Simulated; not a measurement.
# SbO6: one candidate of a structure search

Aim: relax a trial structure of SbO6 and see where it ends.

Method: DFT PBE, scalar-relativistic, plane waves, PAW.

### Step 1. The system as given

The structure is cubic, space group Im-3m (No. 229). Conventional cell: a = 5.578 Å, b = 5.578 Å, c = 5.578 Å, α = 90.00°, β = 90.00°, γ = 90.00°. Sb (site symmetry m-3m) has 24 O at 3.12 Å as nearest neighbours. O (site symmetry -4m2) has 4 O at 1.97 Å as nearest neighbours.

Structure file:

```
Sb O
1.0
    -2.78906    2.78906    2.78906
     2.78906   -2.78906    2.78906
     2.78906    2.78906   -2.78906
Sb O
1 6
Direct
  0.00000 0.00000 0.00000
  0.50000 0.75000 0.25000
  0.50000 0.25000 0.75000
  0.25000 0.50000 0.75000
  0.75000 0.50000 0.25000
  0.75000 0.25000 0.50000
  0.25000 0.75000 0.50000
```

Recipe of the guess: random cell by space group and Wyckoff sites (Im-3m, No. 229). Its size is a rough estimate.

### Step 2. The guess as it stands, on a coarse mesh

File input.yaml:

```yaml
crystal:
  lattice:
    - [-2.78906061, 2.78906061, 2.78906061]
    - [2.78906061, -2.78906061, 2.78906061]
    - [2.78906061, 2.78906061, -2.78906061]
  atoms:
    - { symbol: Sb, position: [0.0, 0.0, 0.0] }
    - { symbol: O, position: [0.5, 0.75, 0.25] }
    - { symbol: O, position: [0.5, 0.25, 0.75] }
    - { symbol: O, position: [0.25, 0.5, 0.75] }
    - { symbol: O, position: [0.75, 0.5, 0.25] }
    - { symbol: O, position: [0.75, 0.25, 0.5] }
    - { symbol: O, position: [0.25, 0.75, 0.5] }
basis:
  ecutwfc: 420
kpoints:
  mp_grid: { grid: [4, 4, 4] }
hamiltonian:
  xc: pbe
scf:
  occupations: { method: gaussian, width: 0.1 }
  lower_state_search: "off"
output:
  forces: true
  stress: true
  eigenvalues: true
```

Started as:

```sh
dft run input.yaml --threads 1 --pin off --max-ram 2048MiB --backend cpu --events-out ev --progress --plain --runs-dir out
```

Log (excerpt; [...] marks lines left out):

```text
[...]
SCF converged after 7 iterations
Free energy (F): -9863.341858 eV
[...]
E sigma→0 (E₀):  -9863.330000 eV
Entropy (-TS):   -0.023716 eV (-3.388 meV/atom)
Fermi energy:    6.146928 eV
[...]
--- Forces (eV/Å), atoms counted from 1 ---
  atom   1  Sb    -0.00000000     0.00000000    -0.00000000
  atom   2  O      0.00000000     0.00000000    -0.00000000
  atom   3  O      0.00000000    -0.00000000     0.00000000
  atom   4  O      0.00000000    -0.00000000     0.00000000
  atom   5  O     -0.00000000    -0.00000000     0.00000000
  atom   6  O     -0.00000000     0.00000000    -0.00000000
  atom   7  O     -0.00000000     0.00000000    -0.00000000
[...]
--- Stress (GPa, compression-positive) ---
       -4.582486      -0.000000       0.000000
        0.000000      -4.582486      -0.000000
        0.000000       0.000000      -4.582486
  P = ⅓ Tr σ = -4.5825 GPa (-45.825 kbar)
--- Band table (eV; the first three rows and the last of 8) ---
[...]
```

Wall time 1.4 s (1 thread of Arm Neoverse V2, shared host); peak memory 0.32 GiB.

Read-out: pressure -4.6 GPa, largest force 0.00 eV/Å, gap on this mesh none (metal). A guess like this is first relaxed loosely on the coarse mesh.

### Step 3. A loose first relaxation

Changes to input.yaml since step 2:

```diff
@@ -26 +26,6 @@
   eigenvalues: true
+relax:
+  adjacent_minimum: "off"
+  f_tol: 0.04
+  max_steps: 70
+  cell: { stress_tol: 0.4 }
```

Started as:

```sh
dft run input.yaml --threads 1 --pin off --max-ram 2048MiB --backend cpu --events-out ev --progress --plain --runs-dir out
```

Log:

```text
Warning: RAYON_NUM_THREADS=1 ignored (pool sized by the plan → 1); use --threads N
Engine: dft, aarch64-unknown-linux-gnu
Pseudopotentials: kind: paw
Pseudopotential: Sb, paw, valence charge 15, recommended cutoff 420 eV (normal), Sb.paw
Pseudopotential: O, paw, valence charge 6, recommended cutoff 420 eV (normal), O.paw
Functional definition: PBE
  parameter kappa = 0.804
  parameter beta = 0.06672455060314922
  exchange = pbe_x(kappa = kappa, mu = beta*pi^2/3)
  correlation = pbe_c(beta = beta)
Crystal: 7 atoms, lattice volume = 86.783 Å³
Basis set: ecut = 420 eV, 1721 PW (Γ), exchange–correlation on 72×72×72 points (8 copies of the dense FFT grid, shifted against one another)
Bands: 33, of which v1, the nominal top of the filled ones, is band 26 counted from 1 (25 counted from 0)
Symmetry: 48 space group operations
Space group: Im-3m (ITA 229), of the structure as read, at distance tolerance 4.4e-5 Å
k-points: 8 of 64
Non-local potential: Sb, projectors of the file, l = 0: 2, l = 1: 2, l = 2: 2, l = 3: 2
Non-local potential: O, projectors of the file, l = 0: 2, l = 1: 2, l = 2: 1
PAW form: soft (Blöchl's): semilocal exchange-correlation on the pseudo side does not see the compensation charge
PAW one-centre angular grid: Sb, 590 points (default); XC on 64 Gauss nodes
PAW one-centre angular grid: O, 110 points (default); XC on 64 Gauss nodes
Initial density: superposition of atomic densities (neutral atoms: chi_scale 0, normalization atom), corrected by the library's trained network
Initial wavefunctions: pseudopotential atomic-orbital guess
Functional: x = pbe(κ = 0.804, μ = 0.2195149727645171), c = pbe(β = 0.06672455060314922)
SCF iter   1: F=—  HF=-9863.418057 eV  |F-HF|=—  |Δ(HF+E_count)|=         —  Δρ=1.95e-2  dr2=3.63e-1  ethr=1.77e-3  ⟨swp⟩=6.0  Hψ=992  notcnv=0
preconditioner: auto → Resta (q_TF=auto, 2.497 Å⁻¹)  ε∞=9.1  [insulator: Δε(μ)=0.119 eV  Ē_g=8.961 eV  σ=0.100 eV  W_gap=0.57  n_scr=18 (ndim 8)  ℏωp=25.5 eV  f_vac=0.008  D(μ)=5.00/eV (n_scr^D=54)  ε∞_Penn≈9.1]
SCF iter   2: F=—  HF=-9863.363628 eV  |F-HF|=—  |Δ(HF+E_count)|=   5.44e-2  Δρ=8.93e-3  dr2=1.12e-1  ethr=7.12e-4  ⟨swp⟩=1.0  Hψ=328  notcnv=0  defer=1
SCF iter   3: F=—  HF=-9863.341992 eV  |F-HF|=—  |Δ(HF+E_count)|=   2.16e-2  Δρ=1.26e-3  dr2=9.34e-4  ethr=2.20e-4  ⟨swp⟩=1.9  Hψ=293  notcnv=0  defer=1
SCF iter   4: F=—  HF=-9863.342035 eV  |F-HF|=—  |Δ(HF+E_count)|=   4.24e-5  Δρ=3.90e-4  dr2=1.88e-4  ethr=1.83e-6  ⟨swp⟩=2.0  Hψ=463  notcnv=0  defer=1
SCF iter   5: F=—  HF=-9863.342016 eV  |F-HF|=—  |Δ(HF+E_count)|=   1.87e-5  Δρ=7.37e-5  dr2=3.21e-6  ethr=3.68e-7  ⟨swp⟩=2.5  Hψ=401  notcnv=0  defer=1
SCF iter   6: F=—  HF=-9863.341858 eV  |F-HF|=—  |Δ(HF+E_count)|=   1.58e-4  Δρ=2.55e-5  dr2=8.88e-7  ethr=6.30e-9  ⟨swp⟩=2.0  Hψ=456  notcnv=0  defer=4
SCF iter   7: F=-9863.341858 eV  HF=-9863.341858 eV  |F-HF|=1.52e-9  |Δ(HF+E_count)|=   1.33e-8  Δρ=3.67e-6  dr2=4.55e-9  ethr=1.96e-10  ⟨swp⟩=6.2  Hψ=1049  notcnv=0
SCF 1 converged in 7 iterations: F = -9863.341858 eV  dr2 = 4.55e-9
relax step   1: F+E_penalty+E_count = -9863.34185806 eV  Δ(F+E_penalty+E_count) = +0.000e0 eV  max|allowed force component| = 1.057e-17 eV/Å  Δτ_max = 0.0000 Å  P = -4.582 GPa  Ω = 86.783 Å³  (7 SCF iters, dr2 threshold 1.00e-7 eV, accepted)
Crystal: 7 atoms, lattice volume = 83.038 Å³
Basis set: ecut = 420 eV, 1601 PW (Γ), exchange–correlation on 72×72×72 points (8 copies of the dense FFT grid, shifted against one another)
Initial density: handed on by an earlier stage of this run
Initial wavefunctions: those handed on with the density
iter 1 solved again at ethr=3.28e-5 eV; its pass at ethr=3.10e-3 eV (dr2=1.67e-2 eV) is discarded
SCF iter   1: F=—  HF=-9863.418969 eV  |F-HF|=—  |Δ(HF+E_count)|=         —  Δρ=3.07e-3  dr2=1.63e-2  ethr=3.28e-5  ⟨swp⟩=1.0  Hψ=1231  notcnv=0
preconditioner: auto → Kerker (q_TF=auto, 2.515 Å⁻¹)  [metal: Δε(μ)=0.098 eV  Ē_g=9.135 eV  σ=0.100 eV  W_gap=0.47  n_scr=18 (ndim 8)  ℏωp=26.1 eV  f_vac=0.001  D(μ)=4.86/eV (n_scr^D=54)]
SCF iter   2: F=—  HF=-9863.416365 eV  |F-HF|=—  |Δ(HF+E_count)|=   2.60e-3  Δρ=1.83e-3  dr2=7.10e-3  ethr=3.20e-5  ⟨swp⟩=1.0  Hψ=264  notcnv=0
SCF iter   3: F=—  HF=-9863.414598 eV  |F-HF|=—  |Δ(HF+E_count)|=   1.77e-3  Δρ=3.69e-4  dr2=1.78e-4  ethr=1.39e-5  ⟨swp⟩=2.0  Hψ=284  notcnv=0
SCF iter   4: F=—  HF=-9863.414416 eV  |F-HF|=—  |Δ(HF+E_count)|=   1.82e-4  Δρ=8.75e-5  dr2=3.76e-6  ethr=3.49e-7  ⟨swp⟩=2.0  Hψ=436  notcnv=0
SCF iter   5: F=—  HF=-9863.414421 eV  |F-HF|=—  |Δ(HF+E_count)|=   4.98e-6  Δρ=2.81e-5  dr2=7.45e-7  ethr=7.37e-9  ⟨swp⟩=2.1  Hψ=403  notcnv=0
SCF iter   6: F=-9863.414422 eV  HF=-9863.414422 eV  |F-HF|=4.95e-8  |Δ(HF+E_count)|=   8.26e-7  Δρ=6.86e-6  dr2=3.72e-8  ethr=1.37e-9  ⟨swp⟩=5.0  Hψ=984  notcnv=0
SCF 2 converged in 6 iterations: F = -9863.414422 eV  dr2 = 3.72e-8
relax step   2: F+E_penalty+E_count = -9863.41442227 eV  Δ(F+E_penalty+E_count) = -7.256e-2 eV  max|allowed force component| = 1.123e-17 eV/Å  Δτ_max = 0.0000 Å  P = +0.149 GPa  Ω = 83.038 Å³  energy of the carried Pulay correction = +1.881e-2 eV  (6 SCF iters, dr2 threshold 7.00e-7 eV, accepted)
Basis set: ecut = 420 eV, 1601 PW (Γ), exchange–correlation on 64×64×64 points (8 copies of the dense FFT grid, shifted against one another)
Initial wavefunctions: pseudopotential atomic-orbital guess (no wavefunctions were taken with the density)
iter 1 solved again at ethr=2.56e-7 eV; its pass at ethr=3.10e-3 eV (dr2=1.30e-4 eV) is discarded
SCF iter   1: F=—  HF=-9863.398198 eV  |F-HF|=—  |Δ(HF+E_count)|=         —  Δρ=3.84e-4  dr2=2.01e-5  ethr=2.56e-7  ⟨swp⟩=3.0  Hψ=1724  notcnv=0
preconditioner: auto → Kerker (q_TF=auto, 2.515 Å⁻¹)  [metal: Δε(μ)=0.094 eV  Ē_g=9.152 eV  σ=0.100 eV  W_gap=0.46  n_scr=18 (ndim 8)  ℏωp=26.1 eV  f_vac=0.002  D(μ)=4.96/eV (n_scr^D=54)]
SCF iter   2: F=—  HF=-9863.397813 eV  |F-HF|=—  |Δ(HF+E_count)|=   3.85e-4  Δρ=1.85e-4  dr2=3.53e-6  ethr=3.94e-8  ⟨swp⟩=2.1  Hψ=375  notcnv=0
SCF iter   3: F=—  HF=-9863.397828 eV  |F-HF|=—  |Δ(HF+E_count)|=   1.49e-5  Δρ=2.98e-5  dr2=3.01e-7  ethr=6.91e-9  ⟨swp⟩=2.0  Hψ=426  notcnv=0
SCF iter   4: F=—  HF=-9863.397828 eV  |F-HF|=—  |Δ(HF+E_count)|=   2.16e-7  Δρ=3.72e-6  dr2=8.74e-9  ethr=5.89e-10  ⟨swp⟩=2.4  Hψ=414  notcnv=0
iter 5 did not close the SCF: its close was put off for the readings that it lacked (scf_convergence_deferred on its scf_iter line)
SCF iter   5: F=-9863.397828 eV  HF=-9863.397828 eV  |F-HF|=9.13e-10  |Δ(HF+E_count)|=   1.23e-9  Δρ=1.24e-6  dr2=1.40e-9  ethr=1.71e-11  ⟨swp⟩=2.6  Hψ=450  notcnv=0
SCF iter   6: F=-9863.397828 eV  HF=-9863.397828 eV  |F-HF|=3.09e-11  |Δ(HF+E_count)|=   1.15e-9  Δρ=3.50e-7  dr2=1.06e-10  ethr=2.75e-12  ⟨swp⟩=2.0  Hψ=856  notcnv=0
SCF 3 converged in 6 iterations: F = -9863.397828 eV  dr2 = 1.06e-10
relax step   3: F+E_penalty+E_count = -9863.39782808 eV  Δ(F+E_penalty+E_count) = +1.659e-2 eV  max|allowed force component| = 1.024e-17 eV/Å  Δτ_max = 0.0000 Å  P = -0.207 GPa  Ω = 83.038 Å³  stress off target by 2.07e-1 GPa  SCF on the basis re-selected at this cell (its energy is not comparable with the rows above)  (6 SCF iters)
basis re-selected at this cell: Δ(F+E_penalty+E_count) = +1.659e-2 eV, ΔP = -0.356 GPa vs the last step (what re-selecting the basis moved, of the pressure what is left beyond the Pulay correction that the steps carried, after the strain that the cell walked since its last selection, with what the two solves' SCF thresholds leave and, on support functions, any second-order correction that the steps lacked; it is no measure of the basis error at this ecutwfc). The dense FFT grid was sized anew with the basis: this SCF ran on 32×32×32 points, the steps before it on 36×36×36, so part of this shift can come from that change (see relax.cell in the input reference). This SCF's stress stands 2.07e-1 GPa from its target on what of the cell is left free (relax.cell.stress_tol is 4.00e-1 GPa) and its largest allowed force component is 1.02e-17 eV/Å (relax.f_tol is 4.00e-2 eV/Å): within both
SCF converged after 6 iterations
Free energy (F): -9863.397828 eV
Harris-Foulkes:  -9863.397828 eV  (|F-HF|=3.09e-11)
Internal energy: -9863.373013 eV  (E = F + TS)
E sigma→0 (E₀):  -9863.385421 eV
Entropy (-TS):   -0.024815 eV (-3.545 meV/atom)
Fermi energy:    6.782553 eV
--- Per-component energies (eV) ---
  E_band       = -286.678541
  E_kinetic    = 1213.752313
  E_local      = -3233.245047  (includes V_loc(G=0)·N_el)
  E_nonlocal   = 649.133350
  E_hartree    = 1207.136214
  E_xc         = -569.157968
  E_vxc        = -644.809746  (∫ρ·V_xc dr)
  E_paw        = -5505.976920  (= ΣΔE_a)
  E_vpaw       = -685.793728  (= ΣTr[D̂ρ^β])
  E_aug_tail   = 0.012432  (compensation charges beyond the density's cutoff)
  E_ewald      = -3625.027386
  E_smearing   = -0.024815  (= −TS)
  E_closure    = 0.000000  (closes the sum)
  Σ components = -9863.397828   (vs F -9863.397828, Δ=0.00e0)
--- Forces (eV/Å), atoms counted from 1 ---
  atom   1  Sb    -0.00000000     0.00000000     0.00000000
  atom   2  O      0.00000000     0.00000000     0.00000000
  atom   3  O      0.00000000    -0.00000000     0.00000000
  atom   4  O      0.00000000     0.00000000     0.00000000
  atom   5  O     -0.00000000    -0.00000000    -0.00000000
  atom   6  O     -0.00000000     0.00000000     0.00000000
  atom   7  O      0.00000000     0.00000000    -0.00000000
  max |Σ_I F_I| component: 5.20e-18 eV/Å
--- Stress (GPa, compression-positive) ---
       -0.206836      -0.000000      -0.000000
        0.000000      -0.206836       0.000000
        0.000000      -0.000000      -0.206836
  P = ⅓ Tr σ = -0.2068 GPa (-2.068 kbar)
--- Band table (eV; the first three rows and the last of 8) ---
  k-point 0: bands = ["-23.7977", "-23.7977", "-23.7977", "-23.7933", "-23.7933", "-14.4378", "-11.0083", "-11.0083", "-11.0083", "-9.7817", "-9.7817", "-1.9422", "1.3509", "1.3509", "1.3509", "1.5025", "1.5025", "1.5025", "2.2591", "2.2591", "5.1349", "5.1349", "5.1349", "5.9802", "5.9802", "5.9802", "7.2656", "7.2656", "7.2656", "8.9863", "8.9863", "8.9863", "9.7102"]
  k-point 1: bands = ["-23.7979", "-23.7976", "-23.7972", "-23.7934", "-23.7933", "-14.1457", "-11.9517", "-11.1793", "-11.0296", "-9.5415", "-9.0282", "-2.2985", "0.6339", "0.8916", "1.0380", "1.6483", "1.7287", "2.1655", "2.6612", "2.8199", "5.3045", "5.4343", "5.5806", "5.6605", "6.1050", "6.1788", "7.0747", "7.5448", "7.5927", "7.8388", "8.5827", "8.6780", "9.3762"]
  k-point 2: bands = ["-23.7980", "-23.7975", "-23.7966", "-23.7936", "-23.7933", "-13.5584", "-12.9037", "-11.3134", "-11.0507", "-9.3335", "-8.5574", "-2.6522", "0.3067", "0.3498", "0.9008", "2.1679", "2.2433", "2.4532", "3.0678", "3.5964", "4.5249", "4.6052", "5.4057", "5.8845", "6.3199", "6.8819", "7.0204", "7.7943", "7.8072", "7.8764", "8.2336", "8.3351", "8.7190"]
  k-point 7: bands = ["-23.7968", "-23.7968", "-23.7968", "-23.7945", "-23.7945", "-13.0153", "-13.0153", "-11.1126", "-11.1126", "-11.1126", "-7.1185", "-2.8746", "0.0468", "1.8099", "1.8099", "1.8099", "2.3064", "2.3064", "2.3064", "2.9059", "2.9059", "2.9059", "7.0897", "7.0897", "7.0897", "7.1355", "7.1355", "7.6385", "7.6385", "7.6385", "8.5593", "8.5593", "8.5593"]
--- Relaxed structure (2 steps of the walk, 2 accepted, 1 SCFs on fresh bases) ---
  F+E_penalty+E_count = -9863.39782808 eV   max|allowed force component| = 1.024e-17 eV/Å   (the final SCF, on the basis selected at the relaxed cell)
  cell:  # Å, volume = 83.0377 Å³
    - [-2.748348050138569, 2.748348050138569, 2.748348050138569]
    - [2.748348050138569, -2.748348050138569, 2.748348050138569]
    - [2.748348050138569, 2.748348050138569, -2.748348050138569]
  atoms:
    - { symbol: Sb, position: [2.743623548691645e-35, -9.248169265252733e-37, 2.425075496221829e-35] }
    - { symbol: O, position: [0.49999999999999994, 0.7499999999999999, 0.24999999999999997] }
    - { symbol: O, position: [0.49999999999999994, 0.24999999999999997, 0.7499999999999999] }
    - { symbol: O, position: [0.24999999999999997, 0.49999999999999994, 0.7499999999999999] }
    - { symbol: O, position: [0.7499999999999999, 0.49999999999999994, 0.24999999999999997] }
    - { symbol: O, position: [0.7499999999999999, 0.24999999999999997, 0.49999999999999994] }
    - { symbol: O, position: [0.24999999999999997, 0.7499999999999999, 0.49999999999999994] }
```

Run time: 4.2 s. Hardware: 1 thread of Arm Neoverse V2, shared host; peak memory 0.33 GiB.

Relaxation path:

| step | E - E(step 1) (eV/cell) | largest force component (eV/Å) | pressure (GPa) | volume (Å³) |
| --- | --- | --- | --- | --- |
| 1 | 0.0000 | 0.0000 | -4.58 | 86.78 |
| 2 | -0.0726 | 0.0000 | 0.15 | 83.04 |
| 3 | -0.0560 | 0.0000 | -0.21 | 83.04 |

Step 1 is the start. Step 3 repeats the geometry before it on a plane-wave basis chosen anew for that cell, so its energy need not be comparable with the rows above.

Lengths and angles in the start's conventional setting:

|  | before | after | change |
| --- | --- | --- | --- |
| a (Å) | 5.578 | 5.497 | -1.5 % |
| b (Å) | 5.578 | 5.497 | -1.5 % |
| c (Å) | 5.578 | 5.497 | -1.5 % |
| volume (Å³/atom) | 12.40 | 11.86 | -4.3 % |
| shortest distance (Å) | 1.972 | 1.943 | -1.5 % |
| space group (0.01 Å) | Im-3m | Im-3m | same |

The run keeps the 48 symmetry operations of the start, so it could not have lowered the symmetry.

(Continued in part 2 of 2.)
